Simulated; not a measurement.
# Mg2ZnS3: a closer look at a trial structure, part 4 of 4

Aim: for this structure of Mg2ZnS3, compute bands, density of states and charges, tighten the relaxation, compute its phonons and get its elastic tensor.

DFT PBE, scalar-relativistic, plane waves, PAW. The steps go on from the part before.

## 5. Strained cells: the elastic tensor

File input.yaml:

```yaml
crystal:
  lattice:
    - [6.8964866189, 0.0, 0.0]
    - [-3.4482433094, 5.9725326088, 0.0]
    - [0.0, 0.0, 6.4473151254]
  atoms:
    - { symbol: Mg, position: [0.3367725667, 0.3367725667, 0.0026857809] }
    - { symbol: Mg, position: [0.0, 0.6632274333, 0.0026857809] }
    - { symbol: Mg, position: [0.6632274333, 0.0, 0.0026857809] }
    - { symbol: Mg, position: [0.0, 0.0, 0.5040438771] }
    - { symbol: Zn, position: [0.6666666667, 0.3333333333, 0.5046346565] }
    - { symbol: Zn, position: [0.3333333333, 0.6666666667, 0.5046346565] }
    - { symbol: S, position: [0.3442711891, 0.3442711891, 0.3867032113] }
    - { symbol: S, position: [0.0, 0.6557288109, 0.3867032113] }
    - { symbol: S, position: [0.6557288109, 0.0, 0.3867032113] }
    - { symbol: S, position: [0.6666666667, 0.3333333333, 0.8711531813] }
    - { symbol: S, position: [0.3333333333, 0.6666666667, 0.8711531813] }
    - { symbol: S, position: [0.0, 0.0, 0.8862134109] }
basis:
  ecutwfc: 420
kpoints:
  mp_grid: { grid: [6, 6, 4] }
hamiltonian:
  xc: pbe
scf:
  occupations: { method: fixed }
output:
  forces: true
  stress: true
  eigenvalues: true
  polarization: {}
elastic:
  mode: relaxed_ion
  stencil: two_point
```

The run is started by

```bash
$ dft run input.yaml --threads 1 --pin off --max-ram 2560MiB --backend cpu --events-out ev --progress --plain --runs-dir out
```

Log:

```text
Warning: RAYON_NUM_THREADS=1 ignored (pool sized by the plan → 1); use --threads N
Engine: dft, aarch64-unknown-linux-gnu
Pseudopotentials: kind: paw
Pseudopotential: Mg, paw, valence charge 10, recommended cutoff 420 eV (normal), Mg.paw
Pseudopotential: Zn, paw, valence charge 12, recommended cutoff 420 eV (normal), Zn.paw
Pseudopotential: S, paw, valence charge 6, recommended cutoff 420 eV (normal), S.paw
Functional definition: PBE
  parameter kappa = 0.804
  parameter beta = 0.06672455060314922
  exchange = pbe_x(kappa = kappa, mu = beta*pi^2/3)
  correlation = pbe_c(beta = beta)
Crystal: 12 atoms, lattice volume = 265.562 Å³
Basis set: ecut = 420 eV, 5229 PW (Γ), exchange–correlation on 96×96×90 points (8 copies of the dense FFT grid, shifted against one another)
Bands: 62, of which v1, the nominal top of the filled ones, is band 50 counted from 1 (49 counted from 0)
Symmetry: 6 space group operations
Space group: P31m (ITA 157), of the structure as read, at distance tolerance 6.4e-5 Å
k-points: 24 of 144 (time reversal used)
Non-local potential: Mg, projectors of the file, l = 0: 3, l = 1: 2, l = 2: 1
Non-local potential: Zn, projectors of the file, l = 0: 2, l = 1: 2, l = 2: 3, l = 3: 1
Non-local potential: S, projectors of the file, l = 0: 2, l = 1: 2, l = 2: 2
PAW form: soft (Blöchl's): semilocal exchange-correlation on the pseudo side does not see the compensation charge
PAW one-centre angular grid: Mg, 110 points (default); XC on 64 Gauss nodes
PAW one-centre angular grid: Zn, 590 points (default); XC on 64 Gauss nodes
PAW one-centre angular grid: S, 110 points (default); XC on 64 Gauss nodes
Initial density: superposition of atomic densities (neutral atoms: chi_scale 0, normalization atom), corrected by the library's trained network
Initial wavefunctions: pseudopotential atomic-orbital guess
Functional: x = pbe(κ = 0.804, μ = 0.2195149727645171), c = pbe(β = 0.06672455060314922)
SCF iter   1: F=—  HF=-19760.291943 eV  |F-HF|=—  |Δ(HF+E_count)|=         —  Δρ=6.20e-4  dr2=1.82e-3  ethr=1.77e-3  ⟨swp⟩=4.8  Hψ=5362  notcnv=0  defer=224
preconditioner: auto → Resta (q_TF=auto, 2.318 Å⁻¹)  ε∞=4.4  [insulator: Δε(μ)=2.812 eV  Ē_g=10.191 eV  n_scr=58 (ndim 8)  ℏωp=18.8 eV  f_vac=0.042  ε∞_Penn≈4.4]
SCF iter   2: F=—  HF=-19760.289763 eV  |F-HF|=—  |Δ(HF+E_count)|=   2.18e-3  Δρ=3.23e-4  dr2=5.05e-4  ethr=1.82e-6  ⟨swp⟩=2.3  Hψ=2881  notcnv=0  defer=240
SCF iter   3: F=—  HF=-19760.289797 eV  |F-HF|=—  |Δ(HF+E_count)|=   3.49e-5  Δρ=1.46e-4  dr2=9.54e-5  ethr=5.05e-7  ⟨swp⟩=2.3  Hψ=2536  notcnv=0  defer=240
SCF iter   4: F=—  HF=-19760.289753 eV  |F-HF|=—  |Δ(HF+E_count)|=   4.45e-5  Δρ=7.59e-5  dr2=2.46e-5  ethr=9.54e-8  ⟨swp⟩=2.0  Hψ=2025  notcnv=0  defer=229
SCF iter   5: F=—  HF=-19760.289760 eV  |F-HF|=—  |Δ(HF+E_count)|=   6.76e-6  Δρ=5.94e-5  dr2=8.23e-6  ethr=2.46e-8  ⟨swp⟩=2.0  Hψ=2025  notcnv=0  defer=175
SCF iter   6: F=—  HF=-19760.289684 eV  |F-HF|=—  |Δ(HF+E_count)|=   7.58e-5  Δρ=1.31e-5  dr2=5.40e-7  ethr=8.23e-9  ⟨swp⟩=2.0  Hψ=2065  notcnv=0  defer=157
SCF iter   7: F=—  HF=-19760.289684 eV  |F-HF|=—  |Δ(HF+E_count)|=   6.27e-7  Δρ=2.82e-6  dr2=3.47e-8  ethr=5.40e-10  ⟨swp⟩=2.0  Hψ=2457  notcnv=0  defer=157
SCF iter   8: F=—  HF=-19760.289685 eV  |F-HF|=—  |Δ(HF+E_count)|=   5.11e-8  Δρ=8.76e-7  dr2=2.44e-9  ethr=3.47e-11  ⟨swp⟩=2.0  Hψ=2169  notcnv=0  defer=157
SCF iter   9: F=—  HF=-19760.289685 eV  |F-HF|=—  |Δ(HF+E_count)|=   3.81e-9  Δρ=2.10e-7  dr2=1.40e-10  ethr=2.44e-12  ⟨swp⟩=2.0  Hψ=2509  notcnv=0  defer=157
SCF iter  10: F=—  HF=-19760.289685 eV  |F-HF|=—  |Δ(HF+E_count)|=  2.11e-10  Δρ=6.71e-8  dr2=1.38e-11  ethr=1.40e-13 (applied; sched 1.00e-12)  ⟨swp⟩=2.0  Hψ=2553  notcnv=0  defer=157
SCF iter  11: F=—  HF=-19760.289685 eV  |F-HF|=—  |Δ(HF+E_count)|=  2.18e-11  Δρ=2.01e-8  dr2=1.12e-12  ethr=1.38e-14 (applied; sched 1.00e-12)  ⟨swp⟩=2.0  Hψ=2553  notcnv=0  defer=157
SCF iter  12: F=—  HF=-19760.289685 eV  |F-HF|=—  |Δ(HF+E_count)|=  3.64e-12  Δρ=6.94e-9  dr2=1.56e-13  ethr=1.12e-15 (applied; sched 1.00e-12)  ⟨swp⟩=2.0  Hψ=2550  notcnv=0  defer=157
SCF iter  13: F=-19760.289685 eV  HF=-19760.289685 eV  |F-HF|=0.00e0  |Δ(HF+E_count)|=    0.00e0  Δρ=2.58e-9  dr2=1.51e-14  ethr=1.00e-12  ⟨swp⟩=14.3  Hψ=8383  notcnv=0
SCF 1 converged in 13 iterations: F = -19760.289685 eV  dr2 = 1.51e-14
relax step   1: F+E_penalty+E_count = -19760.28968453 eV  Δ(F+E_penalty+E_count) = +0.000e0 eV  max|allowed force component| = 4.436e-4 eV/Å  Δτ_max = 0.0000 Å  (13 SCF iters, accepted)
Initial density: handed on by an earlier stage of this run
Initial wavefunctions: pseudopotential atomic-orbital guess (no wavefunctions were taken with the density)
iter 1 solved again at ethr=5.65e-8 eV; its pass at ethr=3.10e-3 eV (dr2=5.65e-5 eV) is discarded
SCF iter   1: F=—  HF=-19760.289846 eV  |F-HF|=—  |Δ(HF+E_count)|=         —  Δρ=1.15e-4  dr2=1.48e-5  ethr=5.65e-8  ⟨swp⟩=3.2  Hψ=8968  notcnv=0  defer=240
preconditioner: auto → Resta (q_TF=auto, 2.318 Å⁻¹)  ε∞=4.4  [insulator: Δε(μ)=2.811 eV  Ē_g=10.204 eV  n_scr=58 (ndim 8)  ℏωp=18.8 eV  f_vac=0.042  ε∞_Penn≈4.4]
SCF iter   2: F=—  HF=-19760.289764 eV  |F-HF|=—  |Δ(HF+E_count)|=   8.21e-5  Δρ=5.72e-5  dr2=3.98e-6  ethr=1.48e-8  ⟨swp⟩=2.0  Hψ=2365  notcnv=0  defer=230
SCF iter   3: F=—  HF=-19760.289685 eV  |F-HF|=—  |Δ(HF+E_count)|=   7.92e-5  Δρ=3.81e-6  dr2=3.13e-8  ethr=3.98e-9  ⟨swp⟩=2.0  Hψ=2387  notcnv=0  defer=207
SCF iter   4: F=—  HF=-19760.289685 eV  |F-HF|=—  |Δ(HF+E_count)|=   1.92e-8  Δρ=1.55e-6  dr2=5.45e-9  ethr=3.13e-11  ⟨swp⟩=2.0  Hψ=2554  notcnv=0  defer=207
SCF iter   5: F=—  HF=-19760.289685 eV  |F-HF|=—  |Δ(HF+E_count)|=   1.55e-9  Δρ=1.45e-6  dr2=3.38e-9  ethr=5.45e-12  ⟨swp⟩=2.0  Hψ=2458  notcnv=0  defer=207
SCF iter   6: F=—  HF=-19760.289685 eV  |F-HF|=—  |Δ(HF+E_count)|=   1.91e-9  Δρ=2.72e-7  dr2=3.16e-10  ethr=3.38e-12  ⟨swp⟩=2.0  Hψ=2026  notcnv=0  defer=207
SCF iter   7: F=—  HF=-19760.289685 eV  |F-HF|=—  |Δ(HF+E_count)|=  6.91e-11  Δρ=6.80e-8  dr2=2.96e-11  ethr=3.16e-13 (applied; sched 1.00e-12)  ⟨swp⟩=2.0  Hψ=2026  notcnv=0  defer=207
SCF iter   8: F=—  HF=-19760.289685 eV  |F-HF|=—  |Δ(HF+E_count)|=  1.46e-11  Δρ=1.80e-8  dr2=1.36e-12  ethr=2.96e-14 (applied; sched 1.00e-12)  ⟨swp⟩=2.0  Hψ=2398  notcnv=0  defer=207
SCF iter   9: F=—  HF=-19760.289685 eV  |F-HF|=—  |Δ(HF+E_count)|=    0.00e0  Δρ=5.76e-9  dr2=1.19e-13  ethr=1.36e-15 (applied; sched 1.00e-12)  ⟨swp⟩=2.0  Hψ=2530  notcnv=0  defer=207
SCF iter  10: F=-19760.289685 eV  HF=-19760.289685 eV  |F-HF|=3.64e-12  |Δ(HF+E_count)|=  3.64e-12  Δρ=1.55e-9  dr2=7.09e-15  ethr=1.00e-12  ⟨swp⟩=4.0  Hψ=4746  notcnv=0
SCF 2 converged in 10 iterations: F = -19760.289685 eV  dr2 = 7.09e-15
relax step   2: F+E_penalty+E_count = -19760.28968457 eV  Δ(F+E_penalty+E_count) = -3.869e-8 eV  max|allowed force component| = 2.632e-4 eV/Å  Δτ_max = 0.0000 Å  (10 SCF iters, accepted)
Initial wavefunctions: those handed on with the density
iter 1 solved again at ethr=2.46e-11 eV; its pass at ethr=3.10e-3 eV (dr2=2.46e-8 eV) is discarded
SCF iter   1: F=—  HF=-19760.289762 eV  |F-HF|=—  |Δ(HF+E_count)|=         —  Δρ=3.54e-6  dr2=2.99e-8  ethr=2.46e-11  ⟨swp⟩=2.0  Hψ=5139  notcnv=0  defer=171
preconditioner: auto → Resta (q_TF=auto, 2.318 Å⁻¹)  ε∞=4.4  [insulator: Δε(μ)=2.811 eV  Ē_g=10.194 eV  n_scr=58 (ndim 8)  ℏωp=18.8 eV  f_vac=0.042  ε∞_Penn≈4.4]
SCF iter   2: F=—  HF=-19760.289685 eV  |F-HF|=—  |Δ(HF+E_count)|=   7.78e-5  Δρ=1.70e-6  dr2=5.58e-9  ethr=2.46e-11  ⟨swp⟩=3.0  Hψ=3630  notcnv=0  defer=172
SCF iter   3: F=—  HF=-19760.289685 eV  |F-HF|=—  |Δ(HF+E_count)|=  8.11e-10  Δρ=1.15e-6  dr2=2.42e-9  ethr=5.58e-12  ⟨swp⟩=1.0  Hψ=1353  notcnv=0  defer=172
SCF iter   4: F=—  HF=-19760.289685 eV  |F-HF|=—  |Δ(HF+E_count)|=   1.14e-9  Δρ=1.64e-7  dr2=8.40e-11  ethr=2.42e-12  ⟨swp⟩=2.0  Hψ=2457  notcnv=0  defer=172
SCF iter   5: F=—  HF=-19760.289685 eV  |F-HF|=—  |Δ(HF+E_count)|=    0.00e0  Δρ=1.75e-7  dr2=4.92e-11  ethr=8.40e-14 (applied; sched 1.00e-12)  ⟨swp⟩=2.0  Hψ=2025  notcnv=0  defer=172
SCF iter   6: F=—  HF=-19760.289685 eV  |F-HF|=—  |Δ(HF+E_count)|=  1.82e-11  Δρ=7.31e-8  dr2=1.02e-11  ethr=4.92e-14 (applied; sched 1.00e-12)  ⟨swp⟩=2.0  Hψ=2025  notcnv=0  defer=172
SCF iter   7: F=—  HF=-19760.289685 eV  |F-HF|=—  |Δ(HF+E_count)|=  1.09e-11  Δρ=2.45e-8  dr2=1.56e-12  ethr=1.02e-14 (applied; sched 1.00e-12)  ⟨swp⟩=2.6  Hψ=2325  notcnv=0  defer=172
SCF iter   8: F=—  HF=-19760.289685 eV  |F-HF|=—  |Δ(HF+E_count)|=  7.28e-12  Δρ=9.75e-9  dr2=2.47e-13  ethr=1.56e-15 (applied; sched 1.00e-12)  ⟨swp⟩=2.0  Hψ=1751  notcnv=0  defer=172
SCF iter   9: F=-19760.289685 eV  HF=-19760.289685 eV  |F-HF|=1.09e-11  |Δ(HF+E_count)|=  7.28e-12  Δρ=3.85e-9  dr2=3.20e-14  ethr=1.00e-12  ⟨swp⟩=4.0  Hψ=4863  notcnv=0
SCF 3 converged in 9 iterations: F = -19760.289685 eV  dr2 = 3.20e-14
relax step   3: F+E_penalty+E_count = -19760.28968459 eV  Δ(F+E_penalty+E_count) = -1.649e-8 eV  max|allowed force component| = 3.999e-5 eV/Å  Δτ_max = 0.0000 Å  (9 SCF iters, accepted)
[... from here on, the SCF cycles and remarks between the steps are left out ...]
relax step   1: F+E_penalty+E_count = -19760.28929051 eV  Δ(F+E_penalty+E_count) = +0.000e0 eV  max|allowed force component| = 1.355e-2 eV/Å  Δτ_max = 0.0000 Å  (13 SCF iters, accepted)
relax step   2: F+E_penalty+E_count = -19760.28935572 eV  Δ(F+E_penalty+E_count) = -6.521e-5 eV  max|allowed force component| = 6.353e-3 eV/Å  Δτ_max = 0.0013 Å  (10 SCF iters, accepted)
relax step   3: F+E_penalty+E_count = -19760.28937923 eV  Δ(F+E_penalty+E_count) = -2.351e-5 eV  max|allowed force component| = 1.048e-3 eV/Å  Δτ_max = 0.0011 Å  (10 SCF iters, accepted)
relax step   4: F+E_penalty+E_count = -19760.28937949 eV  Δ(F+E_penalty+E_count) = -2.522e-7 eV  max|allowed force component| = 6.913e-4 eV/Å  Δτ_max = 0.0004 Å  (9 SCF iters, accepted)
relax step   5: F+E_penalty+E_count = -19760.28937983 eV  Δ(F+E_penalty+E_count) = -3.385e-7 eV  max|allowed force component| = 1.088e-4 eV/Å  Δτ_max = 0.0002 Å  (9 SCF iters, accepted)
relax step   6: F+E_penalty+E_count = -19760.28937983 eV  Δ(F+E_penalty+E_count) = -7.636e-9 eV  max|allowed force component| = 2.442e-5 eV/Å  Δτ_max = 0.0000 Å  (8 SCF iters, accepted)
relax step   1: F+E_penalty+E_count = -19760.28929694 eV  Δ(F+E_penalty+E_count) = +0.000e0 eV  max|allowed force component| = 1.319e-2 eV/Å  Δτ_max = 0.0000 Å  (13 SCF iters, accepted)
relax step   2: F+E_penalty+E_count = -19760.28936012 eV  Δ(F+E_penalty+E_count) = -6.318e-5 eV  max|allowed force component| = 6.166e-3 eV/Å  Δτ_max = 0.0013 Å  (10 SCF iters, accepted)
relax step   3: F+E_penalty+E_count = -19760.28938259 eV  Δ(F+E_penalty+E_count) = -2.247e-5 eV  max|allowed force component| = 1.034e-3 eV/Å  Δτ_max = 0.0011 Å  (10 SCF iters, accepted)
relax step   4: F+E_penalty+E_count = -19760.28938282 eV  Δ(F+E_penalty+E_count) = -2.232e-7 eV  max|allowed force component| = 7.036e-4 eV/Å  Δτ_max = 0.0005 Å  (10 SCF iters, accepted)
relax step   5: F+E_penalty+E_count = -19760.28938320 eV  Δ(F+E_penalty+E_count) = -3.859e-7 eV  max|allowed force component| = 1.092e-4 eV/Å  Δτ_max = 0.0002 Å  (9 SCF iters, accepted)
relax step   6: F+E_penalty+E_count = -19760.28938321 eV  Δ(F+E_penalty+E_count) = -6.330e-9 eV  max|allowed force component| = 8.103e-5 eV/Å  Δτ_max = 0.0000 Å  (8 SCF iters, accepted)
SCF iter   1: F=—  HF=-19760.289465 eV  |F-HF|=—  |Δ(HF+E_count)|=         —  Δρ=3.24e-6  dr2=2.02e-8  ethr=2.38e-11  ⟨swp⟩=5.0  Hψ=11722  notcnv=0  defer=285
SCF iter   2: F=—  HF=-19760.289383 eV  |F-HF|=—  |Δ(HF+E_count)|=   8.21e-5  Δρ=1.53e-6  dr2=5.31e-9  ethr=2.02e-11  ⟨swp⟩=3.0  Hψ=7763  notcnv=0  defer=286
SCF iter   3: F=—  HF=-19760.289383 eV  |F-HF|=—  |Δ(HF+E_count)|=  6.40e-10  Δρ=1.04e-6  dr2=2.27e-9  ethr=5.31e-12  ⟨swp⟩=1.0  Hψ=2645  notcnv=0  defer=286
SCF iter   4: F=—  HF=-19760.289383 eV  |F-HF|=—  |Δ(HF+E_count)|=  8.40e-10  Δρ=3.69e-7  dr2=2.44e-10  ethr=2.27e-12  ⟨swp⟩=2.0  Hψ=3422  notcnv=0  defer=286
SCF iter   5: F=—  HF=-19760.289383 eV  |F-HF|=—  |Δ(HF+E_count)|=  1.49e-10  Δρ=1.83e-7  dr2=7.04e-11  ethr=2.44e-13 (applied; sched 1.00e-12)  ⟨swp⟩=2.0  Hψ=3993  notcnv=0  defer=286
SCF iter   6: F=—  HF=-19760.289383 eV  |F-HF|=—  |Δ(HF+E_count)|=  3.64e-12  Δρ=1.04e-7  dr2=2.55e-11  ethr=7.04e-14 (applied; sched 1.00e-12)  ⟨swp⟩=2.0  Hψ=3779  notcnv=0  defer=286
SCF iter   7: F=—  HF=-19760.289383 eV  |F-HF|=—  |Δ(HF+E_count)|=  1.09e-11  Δρ=6.32e-8  dr2=9.36e-12  ethr=2.55e-14 (applied; sched 1.00e-12)  ⟨swp⟩=1.1  Hψ=2730  notcnv=0  defer=286
SCF iter   8: F=—  HF=-19760.289383 eV  |F-HF|=—  |Δ(HF+E_count)|=  3.64e-12  Δρ=2.67e-8  dr2=1.45e-12  ethr=9.36e-15 (applied; sched 1.00e-12)  ⟨swp⟩=2.0  Hψ=3358  notcnv=0  defer=286
SCF iter   9: F=—  HF=-19760.289383 eV  |F-HF|=—  |Δ(HF+E_count)|=    0.00e0  Δρ=1.04e-8  dr2=2.30e-13  ethr=1.45e-15 (applied; sched 1.00e-12)  ⟨swp⟩=2.1  Hψ=3559  notcnv=0  defer=286
SCF iter  10: F=-19760.289383 eV  HF=-19760.289383 eV  |F-HF|=3.64e-12  |Δ(HF+E_count)|=  7.28e-12  Δρ=4.98e-10  dr2=6.20e-16  ethr=1.00e-12  ⟨swp⟩=4.0  Hψ=9964  notcnv=0
SCF 18 converged in 10 iterations: F = -19760.289383 eV  dr2 = 6.20e-16
relax step   7: F+E_penalty+E_count = -19760.28938321 eV  Δ(F+E_penalty+E_count) = -1.735e-9 eV  max|allowed force component| = 1.188e-5 eV/Å  Δτ_max = 0.0000 Å  (10 SCF iters, accepted)
iter 1 solved again at ethr=1.76e-11 eV; its pass at ethr=3.10e-3 eV (dr2=1.76e-8 eV) is discarded
SCF iter   1: F=—  HF=-19760.289465 eV  |F-HF|=—  |Δ(HF+E_count)|=         —  Δρ=3.19e-6  dr2=2.00e-8  ethr=1.76e-11  ⟨swp⟩=2.0  Hψ=9977  notcnv=0  defer=271
preconditioner: auto → Resta (q_TF=auto, 2.318 Å⁻¹)  ε∞=4.4  [insulator: Δε(μ)=2.798 eV  Ē_g=10.180 eV  n_scr=66 (ndim 8)  ℏωp=18.8 eV  f_vac=0.042  ε∞_Penn≈4.4]
SCF iter   2: F=—  HF=-19760.289383 eV  |F-HF|=—  |Δ(HF+E_count)|=   8.21e-5  Δρ=1.49e-6  dr2=4.96e-9  ethr=1.76e-11  ⟨swp⟩=3.0  Hψ=7122  notcnv=0  defer=271
SCF iter   3: F=—  HF=-19760.289383 eV  |F-HF|=—  |Δ(HF+E_count)|=  6.66e-10  Δρ=9.99e-7  dr2=2.08e-9  ethr=4.96e-12  ⟨swp⟩=1.0  Hψ=2645  notcnv=0  defer=271
SCF iter   4: F=—  HF=-19760.289383 eV  |F-HF|=—  |Δ(HF+E_count)|=  5.60e-10  Δρ=6.12e-7  dr2=6.98e-10  ethr=2.08e-12  ⟨swp⟩=2.0  Hψ=3179  notcnv=0  defer=271
SCF iter   5: F=—  HF=-19760.289383 eV  |F-HF|=—  |Δ(HF+E_count)|=  1.64e-10  Δρ=4.92e-7  dr2=4.54e-10  ethr=6.98e-13 (applied; sched 1.00e-12)  ⟨swp⟩=1.0  Hψ=2645  notcnv=0  defer=271
SCF iter   6: F=—  HF=-19760.289383 eV  |F-HF|=—  |Δ(HF+E_count)|=  1.02e-10  Δρ=4.08e-7  dr2=3.24e-10  ethr=4.54e-13 (applied; sched 1.00e-12)  ⟨swp⟩=1.0  Hψ=2645  notcnv=0  defer=271
SCF iter   7: F=—  HF=-19760.289383 eV  |F-HF|=—  |Δ(HF+E_count)|=  5.46e-11  Δρ=3.44e-7  dr2=2.32e-10  ethr=3.24e-13 (applied; sched 1.00e-12)  ⟨swp⟩=1.0  Hψ=2645  notcnv=0  defer=271
SCF iter   8: F=—  HF=-19760.289383 eV  |F-HF|=—  |Δ(HF+E_count)|=  5.46e-11  Δρ=2.74e-7  dr2=1.48e-10  ethr=2.32e-13 (applied; sched 1.00e-12)  ⟨swp⟩=1.0  Hψ=2645  notcnv=0  defer=271
SCF iter   9: F=—  HF=-19760.289383 eV  |F-HF|=—  |Δ(HF+E_count)|=  3.27e-11  Δρ=2.15e-7  dr2=9.07e-11  ethr=1.48e-13 (applied; sched 1.00e-12)  ⟨swp⟩=1.0  Hψ=2645  notcnv=0  defer=271
SCF iter  10: F=-19760.289383 eV  HF=-19760.289383 eV  |F-HF|=7.28e-12  |Δ(HF+E_count)|=  5.82e-11  Δρ=5.05e-9  dr2=6.39e-14  ethr=1.00e-12  ⟨swp⟩=4.0  Hψ=13730  notcnv=0
SCF 19 converged in 10 iterations: F = -19760.289383 eV  dr2 = 6.39e-14
NSCF: frozen V_eff on 49 k-points
iter 1 solved again at ethr=1.10e-5 eV; its pass at ethr=3.10e-3 eV (dr2=1.10e-2 eV) is discarded
SCF iter   1: F=—  HF=-19760.292095 eV  |F-HF|=—  |Δ(HF+E_count)|=         —  Δρ=3.40e-3  dr2=1.15e-2  ethr=1.10e-5  ⟨swp⟩=2.6  Hψ=7659  notcnv=0  defer=240
preconditioner: auto → Resta (q_TF=auto, 2.319 Å⁻¹)  ε∞=4.4  [insulator: Δε(μ)=2.808 eV  Ē_g=10.180 eV  n_scr=58 (ndim 8)  ℏωp=18.8 eV  f_vac=0.042  ε∞_Penn≈4.4]
SCF iter   2: F=—  HF=-19760.289810 eV  |F-HF|=—  |Δ(HF+E_count)|=   2.29e-3  Δρ=1.37e-3  dr2=1.91e-3  ethr=1.10e-5  ⟨swp⟩=2.0  Hψ=2074  notcnv=0  defer=240
SCF iter   3: F=—  HF=-19760.289500 eV  |F-HF|=—  |Δ(HF+E_count)|=   3.09e-4  Δρ=7.26e-4  dr2=5.87e-4  ethr=1.91e-6  ⟨swp⟩=2.0  Hψ=2074  notcnv=0  defer=240
SCF iter   4: F=—  HF=-19760.289406 eV  |F-HF|=—  |Δ(HF+E_count)|=   9.45e-5  Δρ=1.37e-4  dr2=3.80e-5  ethr=5.87e-7  ⟨swp⟩=2.1  Hψ=2137  notcnv=0  defer=217
SCF iter   5: F=—  HF=-19760.289329 eV  |F-HF|=—  |Δ(HF+E_count)|=   7.67e-5  Δρ=2.72e-5  dr2=2.02e-6  ethr=3.80e-8  ⟨swp⟩=2.5  Hψ=2443  notcnv=0  defer=161
SCF iter   6: F=—  HF=-19760.289254 eV  |F-HF|=—  |Δ(HF+E_count)|=   7.45e-5  Δρ=8.51e-6  dr2=2.44e-7  ethr=2.02e-9  ⟨swp⟩=2.4  Hψ=2622  notcnv=0  defer=152
SCF iter   7: F=—  HF=-19760.289255 eV  |F-HF|=—  |Δ(HF+E_count)|=   1.89e-7  Δρ=2.84e-6  dr2=2.82e-8  ethr=2.44e-10  ⟨swp⟩=2.0  Hψ=2428  notcnv=0  defer=152
SCF iter   8: F=—  HF=-19760.289255 eV  |F-HF|=—  |Δ(HF+E_count)|=   1.27e-8  Δρ=8.31e-7  dr2=1.21e-9  ethr=2.82e-11  ⟨swp⟩=2.0  Hψ=2554  notcnv=0  defer=152
Step cancelled. What follows is not a result of the run: it is the report of the last solve that finished, which converged after 10 SCF iterations.
Free energy (F): -19760.289383 eV
Harris-Foulkes:  -19760.289383 eV  (|F-HF|=7.28e-12)
Internal energy: -19760.289383 eV  (E = F + TS)
E sigma→0 (E₀):  -19760.289383 eV
Fermi energy:    3.789420 eV
--- Per-component energies (eV) ---
  E_band       = -1497.386943
  E_kinetic    = 1210.177360
  E_local      = -11803.014112  (includes V_loc(G=0)·N_el)
  E_nonlocal   = 1781.200179
  E_hartree    = 4517.531716
  E_xc         = -975.478384
  E_vxc        = -781.227508  (∫ρ·V_xc dr)
  E_paw        = -8429.854259  (= ΣΔE_a)
  E_vpaw       = -939.585596  (= ΣTr[D̂ρ^β])
  E_aug_tail   = -0.000723  (compensation charges beyond the density's cutoff)
  E_ewald      = -6060.851160
  E_smearing   = -0.000000  (= −TS)
  E_closure    = 0.000000  (closes the sum)
  Σ components = -19760.289383   (vs F -19760.289383, Δ=0.00e0)
--- Forces (eV/Å), atoms counted from 1 ---
  atom   1  Mg    -0.00000108     0.00000102    -0.00000200
  atom   2  Mg    -0.00000108    -0.00000102    -0.00000200
  atom   3  Mg     0.00000431    -0.00000000     0.00000647
  atom   4  Mg    -0.00001188     0.00000000     0.00000081
  atom   5  Zn     0.00000519     0.00000635     0.00000051
  atom   6  Zn     0.00000519    -0.00000635     0.00000051
  atom   7  S     -0.00000439     0.00000882     0.00000382
  atom   8  S     -0.00000439    -0.00000882     0.00000382
  atom   9  S      0.00000861    -0.00000000    -0.00000615
  atom  10  S      0.00000010     0.00000511     0.00000121
  atom  11  S      0.00000010    -0.00000511     0.00000121
  atom  12  S     -0.00000070     0.00000000     0.00000137
  max |Σ_I F_I| component: 9.58e-6 eV/Å
--- Stress (GPa, compression-positive) ---
       -0.182529       0.000000       0.000934
        0.000000      -0.094062      -0.000000
        0.000934      -0.000000      -0.078482
  P = ⅓ Tr σ = -0.1184 GPa (-1.184 kbar)
End of that report.
Error: SIGTERM received: cancelled by the caller after 8 completed SCF iterations
```

Wall time 29 min (1 thread of Arm Neoverse V1, shared host).

It was stopped at the time limit.

## 6. Outcome

What follows sums up all 4 parts.

| quantity | value |
| --- | --- |
| gap | 2.81 eV, direct on the path |

**Reading.** It has a gap of 2.81 eV, with the valence top at Γ and the conduction bottom at Γ on the path. Of the projected weight, the top eV of the valence band is S 3p (96 %), and the lowest eV of the conduction band Zn 4s (35 %) and Mg 3s (25 %).
